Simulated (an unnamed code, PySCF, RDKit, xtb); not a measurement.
# C2H7MgN: which of the isomers drawn lies lowest?, part 3 of 4

Which of a sample of isomers of C2H7MgN is the most stable in the gas at 298.15 K, and what are its properties? The sample is small against all isomers, and the most stable one of this formula need not be in it. One structure proposed beforehand is put among the starts (marked given), to see whether the search confirms or beats it.

xtb, the unnamed code and PySCF; isolated molecules. The steps go on from the part before.

**6. The relaxed candidates**

| label | spin | r2SCAN-D4/def2-SVP (kcal/mol) | PBE0-D4/def2-SVP, relaxed (kcal/mol) | time | note |
| --- | --- | --- | --- | --- | --- |
| c023b | singlet | 1.2 | 0.0 | 21 s | same minimum as c278 |
| c278 | singlet | 0.0 | 0.0 | 89 s |  |
| c762 | singlet | 40.9 | 46.5 | 20 s |  |

c023b: Bond lengths: C1–C2 1.531 Å, C2–Mg3 2.108 Å, Mg3–N4 1.898 Å, C1–H5 1.103 Å, C1–H6 1.103 Å, C1–H7 1.106 Å, C2–H8 1.107 Å, C2–H9 1.107 Å, N4–H10 1.016 Å, N4–H11 1.016 Å. Some angles: C1–C2–Mg3 116.7°, C2–Mg3–N4 179.7°, C1–C2–H8 109.7°, C1–C2–H9 109.7°, Mg3–C2–H8 107.8°, Mg3–C2–H9 107.8°, C2–C1–H5 112.2°, C2–C1–H6 112.2°, C2–C1–H7 112.8°, Mg3–N4–H10 126.8°.

c278: Bond lengths: C1–C2 1.531 Å, C2–Mg3 2.108 Å, Mg3–N4 1.898 Å, C1–H5 1.103 Å, C1–H6 1.106 Å, C1–H7 1.103 Å, C2–H8 1.107 Å, C2–H9 1.106 Å, N4–H10 1.016 Å, N4–H11 1.016 Å. Some angles: C1–C2–Mg3 116.7°, C2–Mg3–N4 179.7°, C1–C2–H8 109.6°, C1–C2–H9 109.7°, Mg3–C2–H8 107.7°, Mg3–C2–H9 107.9°, C2–C1–H5 112.2°, C2–C1–H6 112.8°, C2–C1–H7 112.2°, Mg3–N4–H10 126.8°.

c762: Bond lengths: C1–C2 1.481 Å, C1–Mg3 2.291 Å, C1–N4 1.293 Å, Mg3–H5 1.793 Å, Mg3–H6 1.727 Å, C2–H7 1.106 Å, C2–H8 1.102 Å, C2–H9 1.102 Å, N4–H10 1.044 Å, N4–H11 1.025 Å. Some angles: C2–C1–Mg3 138.7°, C2–C1–N4 117.6°, Mg3–C1–N4 103.7°, C1–C2–H7 115.3°, C1–C2–H8 108.8°, C1–C2–H9 108.8°, C1–Mg3–H5 88.1°, C1–Mg3–H6 126.3°, C1–N4–H10 115.3°, C1–N4–H11 124.4°.

**7. Are they minima? Harmonic frequencies**

The lowest few in one piece go on as finalists. Harmonic vibrations at PBE0-D4/def2-SVP test each finalist and give the zero-point energy and the thermal terms. The first, c278:

Contents of input.yaml:

```yaml
basis:
  gaussian: {orbitals: def2-SVP}
crystal:
  periodic: [false, false, false]
  atoms:
    - {symbol: C, position_ang: [-1.361099, 0.962147, 0.762150]}
    - {symbol: C, position_ang: [-0.129992, 0.124181, 1.115397]}
    - {symbol: Mg, position_ang: [1.016350, -0.602295, -0.498125]}
    - {symbol: "N", position_ang: [2.053800, -1.260555, -1.944204]}
    - {symbol: H, position_ang: [-2.083465, 0.402876, 0.143701]}
    - {symbol: H, position_ang: [-1.915516, 1.306638, 1.654417]}
    - {symbol: H, position_ang: [-1.099249, 1.868514, 0.190186]}
    - {symbol: H, position_ang: [-0.435351, -0.744039, 1.729859]}
    - {symbol: H, position_ang: [0.541134, 0.706475, 1.774671]}
    - {symbol: H, position_ang: [2.634422, -0.714460, -2.574956]}
    - {symbol: H, position_ang: [2.138976, -2.229198, -2.240367]}
hamiltonian: {xc: {name: PBE0}, dispersion: d4}
scf: {lower_state_search: off}
phonons: {}
```

Launch:

```console
dft run input.yaml --threads 2 --pin off --max-ram 5220MiB --events-out events.jsonl --progress --plain --runs-dir runs
```

What it wrote (excerpt; [...] marks lines left out):

```text
Warning: RAYON_NUM_THREADS=2 ignored (pool sized by the plan → 2); use --threads N
Functional definition: PBE0
  name "PBE0"
[...]
1023 factors; integrals over basis functions are off by at most 2.7e-4 eV
[...]
mean field -9110.79182756 eV, -334.8154241462 hartree, gradient 2.8e-6 eV, S^2 0.000000; 0 other end points of the search recorded, 0 dependent functions left out
[...]
Atom 10 at     2.138976    -2.229198    -2.240367 Å, force    -0.000784     0.001435    -0.000963 eV/Å
Dipole moment:     0.075497    -0.049934    -0.062448 e Å
Vibrations: 36.93 90.20 112.41 227.86 233.26 339.34 443.89 494.45 562.74 736.51 911.92 945.88 1037.04 1172.32 1241.74 1389.49 1429.10 1468.32 1481.79 1532.99 3018.32 3029.47 3074.14 3092.89 3116.14 3585.60 3666.70 cm⁻¹, zero-point energy 2.384928 eV
Checks for a lower state left out: stability, starts, cluster_reference, orbital_swaps, neighbouring_geometries, increment
```

Wall time 73 s (2 threads of Arm Neoverse V2, shared host).

**8. Thermal terms of the finalists**

At 298.15 K and 1 atm, ideal gas, rigid rotor and harmonic oscillator:

| label | SMILES | spin | point group | lowest mode (cm⁻¹) | zero-point (kcal/mol) | G − E (kcal/mol) |
| --- | --- | --- | --- | --- | --- | --- |
| c278 | C[CH2][Mg][NH2] | singlet | C1 | 37 | 55.0 | 34.8 |
| c762 | [CH3][C]([NH2])[MgH2] ‡ | singlet | Cs | 150 | 50.8 | 32.4 |

Chiral structures get −RT ln 2 for their mirror image.

‡ marks the bonded skeleton alone, with all bonds drawn single: no Lewis structure was assigned that passes a check against the bond lengths.

**9. The final energy**

Single points at CCSD(T)/def2-SVP + MP2/def2-TZVPP - MP2/def2-SVP on the refined geometries decide the order.

c278, CCSD(T)/def2-SVP:

Contents of input.yaml:

```yaml
crystal:
  periodic: [false, false, false]
  atoms:
    - symbol: C
      position_ang: [-1.361099, 0.962147, 0.762150]
    - symbol: C
      position_ang: [-0.129992, 0.124181, 1.115397]
    - symbol: Mg
      position_ang: [1.016350, -0.602295, -0.498125]
    - symbol: N
      position_ang: [2.053800, -1.260555, -1.944204]
    - symbol: H
      position_ang: [-2.083465, 0.402876, 0.143701]
    - symbol: H
      position_ang: [-1.915516, 1.306638, 1.654417]
    - symbol: H
      position_ang: [-1.099249, 1.868514, 0.190186]
    - symbol: H
      position_ang: [-0.435351, -0.744039, 1.729859]
    - symbol: H
      position_ang: [0.541134, 0.706475, 1.774671]
    - symbol: H
      position_ang: [2.634422, -0.714460, -2.574956]
    - symbol: H
      position_ang: [2.138976, -2.229198, -2.240367]
basis:
  gaussian:
    orbitals: def2-SVP
correlation:
  method: ccsd_t
  frozen_orbitals: {C: 1, "N": 1, Mg: 1, H: 0}
```

Launch:

```console
dft run input.yaml --threads 2 --pin off --max-ram 5220MiB --events-out events.jsonl --progress --plain --runs-dir runs
```

What it wrote (excerpt; [...] marks lines left out):

```text
Warning: RAYON_NUM_THREADS=2 ignored (pool sized by the plan → 2); use --threads N
Functional definition: HF
  name "HF"
[...]
951 factors; integrals over basis functions are off by at most 8.6e-4 eV
[...]
mean field -9080.29356324 eV, -333.6946336049 hartree, gradient 1.5e-6 eV, S^2 0.000000; 0 other end points of the search recorded, 0 dependent functions left out
4 core orbitals not correlated: weight in the atoms' cores, before any rotation towards them, 1.000 or more for the frozen orbitals, at most 0.000 for the correlated occupied ones
reference -9080.29356324 eV, -333.6946336049 hartree; 15, 15 occupied and 76, 76 virtual orbitals, 951 factors
second order -13.91644408 eV of doubles, -0.00000000 eV of singles
cycle   1  -14.64038718 eV  change   -7.2e-1 eV  update   8.1e-2
[...]
cycle   9  -15.09195210 eV  change    4.1e-6 eV  update   2.4e-5
perturbative correction -0.41604337 eV, -0.0152893118 hartree
Total energy: -9095.80155871 eV, -334.2645419267 hartree
```

Wall time 6 s (2 threads of Arm Neoverse V2, shared host).

**10. c278 at MP2/def2-TZVPP**

Contents of input.yaml:

```yaml
crystal:
  periodic: [false, false, false]
  atoms:
    - {symbol: C, position_ang: [-1.361099, 0.962147, 0.762150]}
    - {symbol: C, position_ang: [-0.129992, 0.124181, 1.115397]}
    - {symbol: Mg, position_ang: [1.016350, -0.602295, -0.498125]}
    - {symbol: "N", position_ang: [2.053800, -1.260555, -1.944204]}
    - {symbol: H, position_ang: [-2.083465, 0.402876, 0.143701]}
    - {symbol: H, position_ang: [-1.915516, 1.306638, 1.654417]}
    - {symbol: H, position_ang: [-1.099249, 1.868514, 0.190186]}
    - {symbol: H, position_ang: [-0.435351, -0.744039, 1.729859]}
    - {symbol: H, position_ang: [0.541134, 0.706475, 1.774671]}
    - {symbol: H, position_ang: [2.634422, -0.714460, -2.574956]}
    - {symbol: H, position_ang: [2.138976, -2.229198, -2.240367]}
basis:
  gaussian: {orbitals: def2-TZVPP}
correlation: {method: mp2, frozen_orbitals: {C: 1, "N": 1, Mg: 1, H: 0}}
```

Launch:

```console
dft run input.yaml --threads 2 --pin off --max-ram 5220MiB --events-out events.jsonl --progress --plain --runs-dir runs
```

What it wrote (excerpt; [...] marks lines left out):

```text
Warning: RAYON_NUM_THREADS=2 ignored (pool sized by the plan → 2); use --threads N
Functional definition: HF
  name "HF"
[...]
1381 factors; integrals over basis functions are off by at most 9.0e-4 eV
[...]
mean field -9086.43340012 eV, -333.9202684486 hartree, gradient 3.3e-6 eV, S^2 0.000000; 0 other end points of the search recorded, 0 dependent functions left out
4 core orbitals not correlated: weight in the atoms' cores, before any rotation towards them, 1.000 or more for the frozen orbitals, at most 0.000 for the correlated occupied ones
reference -9086.43340012 eV, -333.9202684486 hartree; 15, 15 occupied and 204, 204 virtual orbitals, 1381 factors
second order -21.36726248 eV of doubles, -0.00000000 eV of singles
Total energy: -9107.80066259 eV, -334.7055008613 hartree
```

It took 2.7 s on 2 threads of Arm Neoverse V2, shared host.

**11. c762 at CCSD(T)/def2-SVP**

Contents of input.yaml:

```yaml
crystal:
  periodic: [false, false, false]
  atoms:
    - {symbol: C, position_ang: [0.139087, -0.016644, 0.051439]}
    - {symbol: C, position_ang: [1.144103, -0.037600, 1.139511]}
    - {symbol: Mg, position_ang: [-2.124936, 0.228955, -0.194632]}
    - {symbol: N, position_ang: [0.564372, -0.175231, -1.159604]}
    - {symbol: H, position_ang: [-1.893814, 0.042178, -1.962786]}
    - {symbol: H, position_ang: [-3.269369, 0.479105, 1.074729]}
    - {symbol: H, position_ang: [2.190547, -0.189252, 0.814532]}
    - {symbol: H, position_ang: [1.072264, 0.903825, 1.708320]}
    - {symbol: H, position_ang: [0.869736, -0.823867, 1.861673]}
    - {symbol: H, position_ang: [-0.173829, -0.154343, -1.897830]}
    - {symbol: H, position_ang: [1.547338, -0.314125, -1.414751]}
basis:
  gaussian: {orbitals: def2-SVP}
magnetization: {spin_polarized: false}
correlation: {method: ccsd_t, frozen_orbitals: {C: 1, "N": 1, Mg: 1, H: 0}}
```

Launch:

```console
dft run input.yaml --threads 2 --pin off --max-ram 5220MiB --events-out events.jsonl --progress --plain --runs-dir runs
```

What it wrote (excerpt; [...] marks lines left out):

```text
Warning: RAYON_NUM_THREADS=2 ignored (pool sized by the plan → 2); use --threads N
Functional definition: HF
  name "HF"
[...]
943 factors; integrals over basis functions are off by at most 1.9e-3 eV
[...]
mean field -9078.47411284 eV, -333.6277700361 hartree, gradient 6.5e-6 eV, S^2 0.000000; 0 other end points of the search recorded, 0 dependent functions left out
4 core orbitals not correlated: weight in the atoms' cores, before any rotation towards them, 1.000 or more for the frozen orbitals, at most 0.000 for the correlated occupied ones
reference -9078.47411284 eV, -333.6277700361 hartree; 15, 15 occupied and 76, 76 virtual orbitals, 943 factors
second order -13.50953247 eV of doubles, -0.00000000 eV of singles
cycle   1  -14.34077532 eV  change   -8.3e-1 eV  update   9.4e-2
[...]
cycle   9  -14.88938548 eV  change   -1.8e-5 eV  update   2.1e-5
perturbative correction -0.45434408 eV, -0.0166968370 hartree
Total energy: -9093.81784240 eV, -334.1916416970 hartree
```

Run time: 6 s. Hardware: 2 threads of Arm Neoverse V2, shared host.

**12. The ranking**

Energies in kcal/mol from c278; G adds the thermal terms to the CCSD(T)/def2-SVP + MP2/def2-TZVPP - MP2/def2-SVP energy. The columns left of the relaxed level are at the tight-binding geometries.

| label | SMILES | spin | GFN2-xTB | HF/STO-3G | r2SCAN-D4/def2-SVP | PBE0-D4/def2-SVP | HF/def2-SVP | MP2/def2-SVP | CCSD(T)/def2-SVP + MP2/def2-TZVPP - MP2/def2-SVP | G | share at equilibrium | T1 |
| --- | --- | --- | --- | --- | --- | --- | --- | --- | --- | --- | --- | --- |
| c278 | C[CH2][Mg][NH2] | singlet | 0.0 | 0.0 | 0.0 | 0.0 | 0.0 | 0.0 | 0.0 | 0.0 | 100.0 % | 0.010 |
| c762 | [CH3][C]([NH2])[MgH2] ‡ | singlet | -3.3 | 77.6 | 40.9 | 46.5 | 42.0 | 51.3 | 51.1 | 48.8 | < 0.1 % | 0.013 |

‡ marks the bonded skeleton alone, with all bonds drawn single: no Lewis structure was assigned that passes a check against the bond lengths.

Bond lengths: C1–C2 1.531 Å, C2–Mg3 2.108 Å, Mg3–N4 1.898 Å, C1–H5 1.103 Å, C1–H6 1.106 Å, C1–H7 1.103 Å, C2–H8 1.107 Å, C2–H9 1.106 Å, N4–H10 1.016 Å, N4–H11 1.016 Å. Some angles: C1–C2–Mg3 116.7°, C2–Mg3–N4 179.7°, C1–C2–H8 109.6°, C1–C2–H9 109.7°, Mg3–C2–H8 107.7°, Mg3–C2–H9 107.9°, C2–C1–H5 112.2°, C2–C1–H6 112.8°, C2–C1–H7 112.2°, Mg3–N4–H10 126.8°.

```xyz
11

C    -1.3611    0.9621    0.7621
C    -0.1300    0.1242    1.1154
Mg    1.0164   -0.6023   -0.4981
N     2.0538   -1.2606   -1.9442
H    -2.0835    0.4029    0.1437
H    -1.9155    1.3066    1.6544
H    -1.0992    1.8685    0.1902
H    -0.4354   -0.7440    1.7299
H     0.5411    0.7065    1.7747
H     2.6344   -0.7145   -2.5750
H     2.1390   -2.2292   -2.2404
```

**13. Density, orbitals and dipole (PBE0/def2-TZVPD)**

Contents of input.yaml:

```yaml
crystal:
  periodic: [false, false, false]
  atoms:
    - symbol: C
      position_ang: [-1.361099, 0.962147, 0.762150]
    - symbol: C
      position_ang: [-0.129992, 0.124181, 1.115397]
    - symbol: Mg
      position_ang: [1.016350, -0.602295, -0.498125]
    - symbol: N
      position_ang: [2.053800, -1.260555, -1.944204]
    - symbol: H
      position_ang: [-2.083465, 0.402876, 0.143701]
    - symbol: H
      position_ang: [-1.915516, 1.306638, 1.654417]
    - symbol: H
      position_ang: [-1.099249, 1.868514, 0.190186]
    - symbol: H
      position_ang: [-0.435351, -0.744039, 1.729859]
    - symbol: H
      position_ang: [0.541134, 0.706475, 1.774671]
    - symbol: H
      position_ang: [2.634422, -0.714460, -2.574956]
    - symbol: H
      position_ang: [2.138976, -2.229198, -2.240367]
basis:
  gaussian:
    orbitals: def2-TZVPD
hamiltonian:
  xc: pbe0
output:
  forces: true
  orbitals: {seedname: orbitals}
```

Launch:

```console
dft run input.yaml --threads 2 --pin off --max-ram 5220MiB --events-out events.jsonl --progress --plain --runs-dir runs
```

What it wrote (excerpt; [...] marks lines left out):

```text
Warning: RAYON_NUM_THREADS=2 ignored (pool sized by the plan → 2); use --threads N
Functional definition: PBE0
  name "PBE0"
[...]
1192 factors; their error is unknown
[...]
mean field -9116.89104340 eV, -335.0395661942 hartree, gradient 1.8e-5 eV, S^2 0.000000; 0 other end points of the search recorded, 0 dependent functions left out
[...]
reference -9116.89109583 eV, -335.0395681209 hartree; 19, 19 occupied and 190, 190 virtual orbitals, 1192 factors
[...]
Atom 6 at    -1.099249     1.868514     0.190186 Å, force    -0.052730    -0.232539     0.143952 eV/Å
Atom 7 at    -0.435351    -0.744039     1.729859 Å, force     0.067393     0.213634    -0.161217 eV/Å
Atom 8 at     0.541134     0.706475     1.774671 Å, force    -0.167354    -0.134826    -0.174740 eV/Å
Atom 9 at     2.634422    -0.714460    -2.574956 Å, force    -0.159335    -0.152438     0.172442 eV/Å
Atom 10 at     2.138976    -2.229198    -2.240367 Å, force    -0.023356     0.268517     0.078857 eV/Å
Dipole moment:     0.034164    -0.023806     0.001225 e Å
```

It took 4.5 s on 2 threads of Arm Neoverse V2, shared host.

(Part 3 of 4 ends here.)
